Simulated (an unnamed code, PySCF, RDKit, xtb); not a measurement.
# Which structure has the formula CH3FMgN+?

Task: start from the formula CH3FMgN+ (charge +1), draw up candidate structures, narrow them down in stages, and characterise the one that lies lowest at 298.15 K.

The funnel: GFN2-xTB relaxations, single points with a density functional, relaxations at B3LYP-D3(BJ)/def2-SVP, harmonic vibrations, and a last energy at a higher level. All values are calculated.

7 further runs of the same task are left out: 7 set aside as unsound or not needed.

## 1. Possible bonding patterns

A program enumerates the bonding patterns with one Lewis structure each (two rings at most, one unusual centre or charged pair), with their diastereomers. O–O, O–halogen and N–halogen bonds and N–N–N chains are not drawn. That gives 16 candidates.

c061 [NH3+][Mg][C]F; c075 F/C=[NH+]\[MgH]; c097 [F][Mg-]1[CH+][NH2+]1; c182 [NH2][Mg][CH+]F; c188 F[C][NH2+][MgH]; c210 [NH3+][C][Mg][F] (triplet); c373 [NH2+]=[C](F)[MgH]; c386 [CH][NH2+][Mg][F]; c438 [NH3+][Mg][C]F (triplet); c581 F/C=[NH+]/[MgH]; c820 F[C@@H]1[NH2+][Mg]1; c830 [NH3+][C][Mg][F]; c846 [CH][NH2+][Mg][F] (triplet); c874 [NH2+]=[CH][Mg][F]; c875 F[C][NH2+][MgH] (triplet); c988 C=[NH+][Mg][F].

Candidates are built by distance geometry, with a force field where one applies, in up to four conformers (letters a to d). 6 starts with atoms placed at random are added, to find patterns that the rules miss.

## 2. Cheap relaxation of all starts

All 24 starts are relaxed the same way. One of them, c423 (atoms placed at random), in full:

The input, start.xyz:

```xyz
7
c423
C      0.529610     0.541020     1.667220
F     -0.319090     0.991650    -2.027880
Mg     0.569440    -0.491850    -0.180990
N      0.364850     1.856950     0.587330
H      1.751230     0.787280     1.061830
H     -0.570930     0.134340     1.104920
H      1.627900     0.301510    -0.967260
```

Started as:

```sh
$ xtb start.xyz --gfn 2 --opt --chrg 1
```

Log, shortened:

```text
* xtb version 6.7.1
[...]
          :  # basis functions                  25          :
[...]
          :  # electrons                        20          :
[...]
          :  Hamiltonian                  GFN2-xTB          :
[...]
          :  net charge                          1          :
          :  unpaired electrons                  0          :
[...]
   *** convergence criteria satisfied after 31 iterations ***
[...]
   *** GEOMETRY OPTIMIZATION CONVERGED AFTER 74 ITERATIONS ***
[...]
   *** convergence criteria satisfied after 3 iterations ***
[...]
         ::                     SUMMARY                     ::
         :::::::::::::::::::::::::::::::::::::::::::::::::::::
         :: total energy             -11.439073404971 Eh    ::
         :: gradient norm              0.000513729858 Eh/a0 ::
         :: HOMO-LUMO gap              4.222206160298 eV    ::
         ::.................................................::
         :: SCC energy               -11.590425469022 Eh    ::
         :: -> isotropic ES            0.136868138738 Eh    ::
         :: -> anisotropic ES         -0.011201163488 Eh    ::
         :: -> anisotropic XC          0.019889816599 Eh    ::
         :: -> dispersion             -0.002008024778 Eh    ::
         :: repulsion energy           0.151352064051 Eh    ::
         :: add. restraining           0.000000000000 Eh    ::
         :: total charge               1.000000000000 e     ::
         :::::::::::::::::::::::::::::::::::::::::::::::::::::
[...]
        10        2.0000           -0.5949087             -16.1883 (HOMO)
        11                         -0.4397455             -11.9661 (LUMO)
[...]
     #   Z          covCN         q      C6AA      α(0)
     1   6          1.845     0.115    28.300     8.594
     2   9          1.360    -0.252    11.776     4.055
     3  12          2.208     0.451   105.713    23.972
     4   7          1.637    -0.019    22.074     6.926
     5   1          0.739     0.486     0.363     0.952
     6   1          0.927     0.194     1.128     1.661
     7   1          0.854     0.024     2.689     2.569
[...]
     #   Z sym  total        # sym  WBO       # sym  WBO       # sym  WBO
 ---------------------------------------------------------------------------
     1   6      3.889 --     4      2.928     6      0.912
     2   9      1.186 --     5      0.756     3      0.415
     3  12      1.856 --     7      0.947     4      0.420     2      0.415
     4   7      3.403 --     1      2.928     3      0.420
     5   1      0.764 --     2      0.756
     6   1      0.961 --     1      0.912
     7   1      0.998 --     3      0.947
 ---------------------------------------------------------------------------
[...]
molecular dipole:
                 x           y           z       tot (Debye)
 q only:        0.564       1.132      -0.001
   full:       -0.041       1.329       0.466       3.581
molecular quadrupole (traceless):
[...]
          | TOTAL ENERGY              -11.439073404971 Eh   |
          | GRADIENT NORM               0.000513729858 Eh/α |
          | HOMO-LUMO GAP               4.222206160298 eV   |
           -------------------------------------------------
[...]
```

## 3. Distinct minima at GFN2-xTB

24 of the 24 relaxations converged; 7 ended on a minimum already found. 17 distinct structures remain:

```csv
label,start,SMILES after,spin,energy (kcal/mol),note
c988a,drawn,C=[NH+][Mg][F],singlet,0.0,
c075a,drawn,[CH]1[NH][MgH][F]1 ‡,singlet,0.6,bonds changed
c907,random,[CH][N][MgH][FH] ‡,singlet,8.3,
c386a,drawn and random,[NH2+]=[CH][Mg][F],singlet,10.8,bonds changed
c581a,drawn,F/C=[NH+]/[MgH],singlet,14.5,
c188a,drawn and random,[NH2][C]1[F][MgH]1 ‡,singlet,21.6,bonds changed
c820a,drawn,[NH2][CH]1[F][Mg]1 ‡,singlet,26.4,bonds changed
c865,random,[CH2]1[NH][Mg][F]1 ‡,singlet,28.6,
c136,random,[CH2][N][Mg][FH] ‡,singlet,32.0,
c846a,drawn,[CH][NH2].[F][Mg] ‡,triplet,62.2,fell apart
c830a,drawn,[NH3+][C][Mg][F],singlet,88.6,
c875b,drawn,[NH2][C]1[F][MgH]1 ‡,triplet,94.6,bonds changed
c210a,drawn,[NH3+][C][Mg][F],triplet,98.4,
c875a,drawn,[C]1[NH2][MgH][F]1 ‡,triplet,99.9,bonds changed
c061a,drawn,[NH3+][Mg][C]F,singlet,102.1,
c182a,drawn,[NH2][Mg][CH+]F,singlet,107.0,
c438a,drawn,[NH3+][Mg][C]F,triplet,118.8,
```

‡ marks the bonded skeleton alone, with all bonds drawn single: no Lewis structure was assigned that passes a check against the bond lengths.

GFN2-xTB has no spin polarisation, so it can't rank spin states and is rough for open shells.

## 4. Screening with a density functional

A choice of the minima (the low ones first, few conformers of a pattern, up to a cap) and the lowest that fell apart get a single point at r2SCAN-D4/def2-SVP on the tight-binding geometry, and one at HF/STO-3G for comparison. The lowest singlets are also tried as triplets at the same geometry (label ending in t). The first, c988a:

The input, input.yaml:

```yaml
crystal:
  periodic: [false, false, false]
  atoms:
    - {symbol: C, position_ang: [-0.932127, -1.896676, -0.508688]}
    - {symbol: F, position_ang: [-3.027993, -2.404038, 1.683217]}
    - {symbol: Mg, position_ang: [-2.648015, -0.755060, 1.496632]}
    - {symbol: N, position_ang: [-1.259285, -0.787813, -0.014718]}
    - {symbol: H, position_ang: [-1.386204, -2.818319, -0.130210]}
    - {symbol: H, position_ang: [-0.196576, -1.974743, -1.317489]}
    - {symbol: H, position_ang: [-0.807890, 0.050862, -0.399116]}
basis:
  gaussian:
    orbitals: def2-SVP
total_charge: 1
hamiltonian:
  xc: {name: r2SCAN}
  dispersion: d4
scf:
  lower_state_search: off
```

Started as:

```sh
$ dft run input.yaml --threads 1 --pin off --max-ram 2610MiB --events-out events.jsonl --progress --plain --runs-dir runs
```

Log, shortened:

```text
Warning: RAYON_NUM_THREADS=1 ignored (pool sized by the plan → 1); use --threads N
Functional definition: r2SCAN
  name "r2SCAN"
[...]
831 factors; their error is unknown
[...]
mean field -10722.57041469 eV, -394.0471947205 hartree, gradient 9.9e-6 eV, S^2 0.000000; 0 other end points of the search recorded, 0 dependent functions left out
reference -10722.57043544 eV, -394.0471954831 hartree; 18, 18 occupied and 57, 57 virtual orbitals, 831 factors
Total energy: -10722.59072962 eV, -394.0479412804 hartree
Checks for a lower state left out: stability, starts, cluster_reference, orbital_swaps, neighbouring_geometries, increment
```

Run time: 1.5 s. Hardware: 1 thread of Arm Neoverse V2, shared host.

Relative energies in kcal/mol, each column from its lowest structure that stays in one piece:

| label | SMILES | spin | GFN2-xTB | HF/STO-3G | r2SCAN-D4/def2-SVP |
| --- | --- | --- | --- | --- | --- |
| c988a | C=[NH+][Mg][F] | singlet | 0.0 | 0.0 | 0.0 |
| c386a | [NH2+]=[CH][Mg][F] | singlet | 10.8 | 27.6 | 18.0 |
| c581a | F/C=[NH+]/[MgH] | singlet | 14.5 | 16.2 | 39.8 |
| c907 | [CH][N][MgH][FH] ‡ | singlet | 8.3 | 21.9 | 39.9 |
| c075a | [CH]1[NH][MgH][F]1 ‡ | singlet | 0.6 | 11.5 | 42.1 |
| c865 | [CH2]1[NH][Mg][F]1 ‡ | singlet | 28.6 | 8.8 | 44.8 |
| c136 | [CH2][N][Mg][FH] ‡ | singlet | 32.0 | 56.6 | 53.3 |
| c820a | [NH2][CH]1[F][Mg]1 ‡ | singlet | 26.4 | 67.4 | 63.3 |
| c846a | [CH][NH2].[F][Mg] ‡ | triplet | 62.2 | 115.0 | 63.8 |
| c188a | [NH2][C]1[F][MgH]1 ‡ | singlet | 21.6 | 38.9 | 66.1 |
| c386at | [NH2+]=[CH][Mg][F] | triplet | – | – | 104.3 |
| c988at | C=[NH+][Mg][F] | triplet | – | – | 121.8 |
| c581at | F/C=[NH+]/[MgH] | triplet | – | – | 155.2 |

‡ marks the bonded skeleton alone, with all bonds drawn single: no Lewis structure was assigned that passes a check against the bond lengths.

## 5. Third filter: density-functional geometries

3 candidates are relaxed at B3LYP-D3(BJ)/def2-SVP (chosen among the lowest in one piece). The first, c988a:

The input, input.yaml:

```yaml
crystal:
  periodic: [false, false, false]
  atoms:
    - symbol: C
      position_ang: [-0.932127, -1.896676, -0.508688]
    - symbol: F
      position_ang: [-3.027993, -2.404038, 1.683217]
    - symbol: Mg
      position_ang: [-2.648015, -0.755060, 1.496632]
    - symbol: "N"
      position_ang: [-1.259285, -0.787813, -0.014718]
    - symbol: H
      position_ang: [-1.386204, -2.818319, -0.130210]
    - symbol: H
      position_ang: [-0.196576, -1.974743, -1.317489]
    - symbol: H
      position_ang: [-0.807890, 0.050862, -0.399116]
basis:
  gaussian:
    orbitals: def2-SVP
total_charge: 1
hamiltonian:
  xc: {name: B3LYP}
  dispersion: d3bj
scf:
  lower_state_search: "off"
relax:
  f_tol: 0.003
```

Started as:

```sh
$ dft run input.yaml --threads 1 --pin off --max-ram 2610MiB --events-out events.jsonl --progress --plain --runs-dir runs
```

Log, shortened:

```text
Warning: RAYON_NUM_THREADS=1 ignored (pool sized by the plan → 1); use --threads N
[...]
Functional definition: B3LYP
  name "B3LYP"
[...]
782 factors; integrals over basis functions are off by at most 3.1e-4 eV
[...]
mean field -10726.54000421 eV, -394.1930744449 hartree, gradient 4.1e-6 eV, S^2 0.000000; 0 other end points of the search recorded, 0 dependent functions left out
[...]
reference -10726.54027027 eV, -394.1930842222 hartree; 18, 18 occupied and 57, 57 virtual orbitals, 782 factors
relax step   1: F+E_penalty+E_count = -10726.74148578 eV  Δ(F+E_penalty+E_count) = +0.000e0 eV  max|allowed force component| = 2.164e0 eV/Å  Δτ_max = 0.0000 Å  (15 SCF iters, accepted)
[...]
relax step   5: F+E_penalty+E_count = -10726.93651506 eV  Δ(F+E_penalty+E_count) = -1.070e-2 eV  max|allowed force component| = 4.600e-1 eV/Å  Δτ_max = 0.0542 Å  (21 SCF iters, accepted)
[...]
relax step  18: F+E_penalty+E_count = -10727.03557703 eV  Δ(F+E_penalty+E_count) = -1.987e-7 eV  max|allowed force component| = 2.298e-3 eV/Å  Δτ_max = 0.0004 Å  (12 SCF iters, accepted)
Total energy: -10727.03584077 eV, -394.2112961022 hartree
Atom 0 at    -0.682369    -1.892465    -0.780017 Å, force    -0.000287     0.000561     0.000415 eV/Å
Atom 1 at    -3.837785    -1.721160     2.653705 Å, force    -0.000331    -0.000188     0.000330 eV/Å
Atom 2 at    -2.665103    -1.322709     1.437156 Å, force     0.001868     0.000872    -0.001900 eV/Å
Atom 3 at    -1.261682    -1.019182    -0.041071 Å, force    -0.002110     0.000353     0.002298 eV/Å
Atom 4 at    -0.912994    -2.960970    -0.668439 Å, force     0.000587    -0.000821    -0.000744 eV/Å
Atom 5 at     0.056947    -1.609563    -1.542874 Å, force     0.000047    -0.000088    -0.000078 eV/Å
Atom 6 at    -0.955104    -0.059738    -0.248833 Å, force     0.000226    -0.000690    -0.000321 eV/Å
Dipole moment:     1.142194     0.310855    -1.194876 e Å
Checks for a lower state left out: stability, starts, cluster_reference, orbital_swaps, neighbouring_geometries, increment
```

Wall time 32 s (1 thread of Arm Neoverse V2, shared host).

Energy change by step (eV): 0.0000, -0.1326, -0.1712, -0.1843, -0.1950, -0.1969, -0.2529, -0.2697, -0.2800, -0.2880, -0.2691, -0.2927, -0.2936, -0.2940, -0.2941, -0.2941, -0.2921, -0.2941.

After the run. Bond lengths: F2–Mg3 1.736 Å, C1–N4 1.282 Å, Mg3–N4 2.061 Å, C1–H5 1.099 Å, C1–H6 1.099 Å, N4–H7 1.028 Å. Angles: F2–Mg3–N4 175.2°, C1–N4–Mg3 128.4°, C1–N4–H7 112.6°, Mg3–N4–H7 119.0°, N4–C1–H5 120.6°, N4–C1–H6 121.9°, H5–C1–H6 117.5°.

## 6. The relaxed candidates

| label | spin | r2SCAN-D4/def2-SVP (kcal/mol) | B3LYP-D3(BJ)/def2-SVP, relaxed (kcal/mol) | time |
| --- | --- | --- | --- | --- |
| c988a | singlet | 0.0 | 0.0 | 32 s |
| c386a | singlet | 18.0 | 17.9 | 37 s |
| c581a | singlet | 39.8 | 42.6 | 16 s |

c988a: Bond lengths: F2–Mg3 1.736 Å, C1–N4 1.282 Å, Mg3–N4 2.061 Å, C1–H5 1.099 Å, C1–H6 1.099 Å, N4–H7 1.028 Å. Angles: F2–Mg3–N4 175.2°, C1–N4–Mg3 128.4°, C1–N4–H7 112.6°, Mg3–N4–H7 119.0°, N4–C1–H5 120.6°, N4–C1–H6 121.9°, H5–C1–H6 117.5°.

c386a: Bond lengths: C1–Mg3 2.182 Å, F2–Mg3 1.740 Å, C1–N4 1.290 Å, C1–H5 1.104 Å, N4–H6 1.027 Å, N4–H7 1.024 Å. Angles: C1–Mg3–F2 175.4°, Mg3–C1–N4 129.6°, Mg3–C1–H5 119.0°, N4–C1–H5 111.4°, C1–N4–H6 122.9°, C1–N4–H7 122.8°, H6–N4–H7 114.3°.

c581a: Bond lengths: C1–F2 1.290 Å, C1–N4 1.276 Å, Mg3–N4 2.097 Å, C1–H5 1.099 Å, N4–H6 1.031 Å, Mg3–H7 1.657 Å. Angles: F2–C1–N4 122.1°, C1–N4–Mg3 130.5°, F2–C1–H5 113.9°, N4–C1–H5 124.0°, C1–N4–H6 111.4°, Mg3–N4–H6 118.1°, N4–Mg3–H7 179.1°.

## 7. Vibrations and thermal terms

The lowest few in one piece go on as finalists. Harmonic vibrations at B3LYP-D3(BJ)/def2-SVP test each finalist and give the zero-point energy and the thermal terms. The first, c988a:

The input, input.yaml:

```yaml
crystal:
  periodic: [false, false, false]
  atoms:
    - {symbol: C, position_ang: [-0.682369, -1.892465, -0.780017]}
    - {symbol: F, position_ang: [-3.837785, -1.721160, 2.653705]}
    - {symbol: Mg, position_ang: [-2.665103, -1.322709, 1.437156]}
    - {symbol: "N", position_ang: [-1.261682, -1.019182, -0.041071]}
    - {symbol: H, position_ang: [-0.912994, -2.960970, -0.668439]}
    - {symbol: H, position_ang: [0.056947, -1.609563, -1.542874]}
    - {symbol: H, position_ang: [-0.955104, -0.059738, -0.248833]}
basis:
  gaussian:
    orbitals: def2-SVP
total_charge: 1
hamiltonian:
  xc: {name: B3LYP}
  dispersion: d3bj
scf:
  lower_state_search: "off"
phonons: {}
```

Started as:

```sh
$ dft run input.yaml --threads 1 --pin off --max-ram 2610MiB --events-out events.jsonl --progress --plain --runs-dir runs
```

Log, shortened:

```text
Warning: RAYON_NUM_THREADS=1 ignored (pool sized by the plan → 1); use --threads N
Functional definition: B3LYP
  name "B3LYP"
[...]
781 factors; integrals over basis functions are off by at most 4.4e-4 eV
[...]
mean field -10726.85223890 eV, -394.2045488580 hartree, gradient 4.1e-6 eV, S^2 0.000000; 0 other end points of the search recorded, 0 dependent functions left out
[...]
reference -10726.85250290 eV, -394.2045585597 hartree; 18, 18 occupied and 57, 57 virtual orbitals, 781 factors
[...]
781 factors; integrals over basis functions are off by at most 4.4e-4 eV
mean field -10726.85211649 eV, -394.2045443595 hartree, gradient 6.7e-7 eV, S^2 0.000000; 0 other end points of the search recorded, 0 dependent functions left out
[...]
reference -10726.85238045 eV, -394.2045540599 hartree; 18, 18 occupied and 57, 57 virtual orbitals, 781 factors
[...]
781 factors; integrals over basis functions are off by at most 4.3e-4 eV
[...]
Total energy: -10727.03584773 eV, -394.2112963581 hartree
Atom 0 at    -0.682369    -1.892465    -0.780017 Å, force    -0.000285     0.000590     0.000418 eV/Å
Atom 1 at    -3.837785    -1.721160     2.653705 Å, force    -0.000311    -0.000210     0.000305 eV/Å
Atom 2 at    -2.665103    -1.322709     1.437156 Å, force     0.001862     0.000928    -0.001886 eV/Å
Atom 3 at    -1.261682    -1.019182    -0.041071 Å, force    -0.002154     0.000310     0.002337 eV/Å
Atom 4 at    -0.912994    -2.960970    -0.668439 Å, force     0.000594    -0.000851    -0.000754 eV/Å
Atom 5 at     0.056947    -1.609563    -1.542874 Å, force     0.000056    -0.000100    -0.000090 eV/Å
Atom 6 at    -0.955104    -0.059738    -0.248833 Å, force     0.000239    -0.000666    -0.000330 eV/Å
Dipole moment:     1.142193     0.310855    -1.194876 e Å
Vibrations: 65.97 83.55 254.90 383.05 419.88 817.13 1102.29 1129.17 1156.59 1431.78 1476.55 1707.38 3107.33 3222.75 3454.82 cm⁻¹, zero-point energy 1.228259 eV
Checks for a lower state left out: stability, starts, cluster_reference, orbital_swaps, neighbouring_geometries, increment
```

Wall time 54 s (1 thread of Arm Neoverse V2, shared host).

## 8. Thermal terms of the finalists

At 298.15 K and 1 atm, ideal gas, rigid rotor and harmonic oscillator:

```csv
label,SMILES,spin,point group,lowest mode (cm⁻¹),zero-point (kcal/mol),G − E (kcal/mol)
c988a,C=[NH+][Mg][F],singlet,Cs,66,28.3,9.9
c386a,[NH2+]=[CH][Mg][F],singlet,Cs,72,28.7,10.4
c581a,F/C=[NH+]/[MgH],singlet,Cs,144,25.7,7.9
```

## 9. The final energy

Each finalist gets a single point at CCSD(T)/def2-TZVP.

c988a, CCSD(T)/def2-TZVP:

The input, input.yaml:

```yaml
crystal:
  periodic: [false, false, false]
  atoms:
    - {symbol: C, position_ang: [-0.682369, -1.892465, -0.780017]}
    - {symbol: F, position_ang: [-3.837785, -1.721160, 2.653705]}
    - {symbol: Mg, position_ang: [-2.665103, -1.322709, 1.437156]}
    - {symbol: N, position_ang: [-1.261682, -1.019182, -0.041071]}
    - {symbol: H, position_ang: [-0.912994, -2.960970, -0.668439]}
    - {symbol: H, position_ang: [0.056947, -1.609563, -1.542874]}
    - {symbol: H, position_ang: [-0.955104, -0.059738, -0.248833]}
basis:
  gaussian:
    orbitals: def2-TZVP
correlation:
  method: ccsd_t
  frozen_orbitals: {Mg: 1, C: 1, H: 0, "N": 1, F: 1}
total_charge: 1
```

Started as:

```sh
$ dft run input.yaml --threads 1 --pin off --max-ram 2610MiB --events-out events.jsonl --progress --plain --runs-dir runs
```

Log, shortened:

```text
Warning: RAYON_NUM_THREADS=1 ignored (pool sized by the plan → 1); use --threads N
Functional definition: HF
  name "HF"
[...]
1029 factors; integrals over basis functions are off by at most 1.1e-3 eV
[...]
mean field -10695.21589254 eV, -393.0419345732 hartree, gradient 4.1e-6 eV, S^2 0.000000; 0 other end points of the search recorded, 0 dependent functions left out
4 core orbitals not correlated: weight in the atoms' cores, before any rotation towards them, 1.000 or more for the frozen orbitals, at most 0.000 for the correlated occupied ones
reference -10695.21589254 eV, -393.0419345732 hartree; 14, 14 occupied and 125, 125 virtual orbitals, 1029 factors
second order -21.59485374 eV of doubles, -0.00000000 eV of singles
cycle   1  -21.63920308 eV  change   -4.4e-2 eV  update   1.0e-1
[...]
cycle  12  -22.18752528 eV  change    4.1e-6 eV  update   3.4e-6
perturbative correction -0.66545400 eV, -0.0244549836 hartree
Total energy: -10718.06887182 eV, -393.8817660714 hartree
```

Wall time 48 s (1 thread of Arm Neoverse V2, shared host); peak memory 1 GiB.

## 10. c386a at CCSD(T)/def2-TZVP

The input, input.yaml:

```yaml
crystal:
  periodic: [false, false, false]
  atoms:
    - {symbol: C, position_ang: [-1.357424, -2.003024, 0.354811]}
    - {symbol: F, position_ang: [-4.707159, 0.025382, 0.206012]}
    - {symbol: Mg, position_ang: [-3.256942, -0.929292, 0.314387]}
    - {symbol: N, position_ang: [-0.221920, -1.686509, -0.168838]}
    - {symbol: H, position_ang: [-1.298939, -2.967172, 0.889332]}
    - {symbol: H, position_ang: [0.615242, -2.275725, -0.084211]}
    - {symbol: H, position_ang: [-0.078762, -0.825679, -0.704668]}
basis:
  gaussian: {orbitals: def2-TZVP}
total_charge: 1
correlation: {method: ccsd_t, frozen_orbitals: {Mg: 1, C: 1, H: 0, "N": 1, F: 1}}
```

Started as:

```sh
$ dft run input.yaml --threads 1 --pin off --max-ram 2610MiB --events-out events.jsonl --progress --plain --runs-dir runs
```

Log, shortened:

```text
Warning: RAYON_NUM_THREADS=1 ignored (pool sized by the plan → 1); use --threads N
Functional definition: HF
  name "HF"
[...]
1030 factors; integrals over basis functions are off by at most 1.1e-3 eV
[...]
mean field -10694.39556253 eV, -393.0117880014 hartree, gradient 5.7e-6 eV, S^2 0.000000; 0 other end points of the search recorded, 0 dependent functions left out
4 core orbitals not correlated: weight in the atoms' cores, before any rotation towards them, 1.000 or more for the frozen orbitals, at most 0.000 for the correlated occupied ones
reference -10694.39556253 eV, -393.0117880014 hartree; 14, 14 occupied and 125, 125 virtual orbitals, 1030 factors
second order -21.52055328 eV of doubles, -0.00000000 eV of singles
cycle   1  -21.62843303 eV  change   -1.1e-1 eV  update   1.0e-1
[...]
cycle  12  -22.17136733 eV  change    3.4e-6 eV  update   3.5e-6
perturbative correction -0.66177657 eV, -0.0243198403 hartree
Total energy: -10717.22870643 eV, -393.8508905628 hartree
```

Wall time 50 s (1 thread of Arm Neoverse V2, shared host); peak memory 1 GiB.

## 11. Free energies and the winner

Energies in kcal/mol from c988a; G adds the thermal terms to the CCSD(T)/def2-TZVP energy. The columns left of the relaxed level are at the tight-binding geometries.

```
label              SMILES     spin  GFN2-xTB  HF/STO-3G  r2SCAN-D4/def2-SVP  B3LYP-D3(BJ)/def2-SVP  HF/def2-TZVP  MP2/def2-TZVP  CCSD(T)/def2-TZVP     G  share at equilibrium     T1
c988a      C=[NH+][Mg][F]  singlet       0.0        0.0                 0.0                    0.0           0.0            0.0                0.0   0.0               100.0 %  0.014
c386a  [NH2+]=[CH][Mg][F]  singlet      10.8       27.6                18.0                   17.9          18.9           20.6               19.4  19.8               < 0.1 %  0.014
c581a     F/C=[NH+]/[MgH]  singlet      14.5       16.2                39.8                   42.6          46.9           50.8               48.2  46.2               < 0.1 %  0.014
```

Lowest found: c988a, `C=[NH+][Mg][F]`, a singlet of point group Cs. Bond lengths: F2–Mg3 1.736 Å, C1–N4 1.282 Å, Mg3–N4 2.061 Å, C1–H5 1.099 Å, C1–H6 1.099 Å, N4–H7 1.028 Å. Angles: F2–Mg3–N4 175.2°, C1–N4–Mg3 128.4°, C1–N4–H7 112.6°, Mg3–N4–H7 119.0°, N4–C1–H5 120.6°, N4–C1–H6 121.9°, H5–C1–H6 117.5°.

```xyz
7

C    -0.6824   -1.8925   -0.7800
F    -3.8378   -1.7212    2.6537
Mg   -2.6651   -1.3227    1.4372
N    -1.2617   -1.0192   -0.0411
H    -0.9130   -2.9610   -0.6684
H     0.0569   -1.6096   -1.5429
H    -0.9551   -0.0597   -0.2488
```

(Part 1 of 2 ends here.)
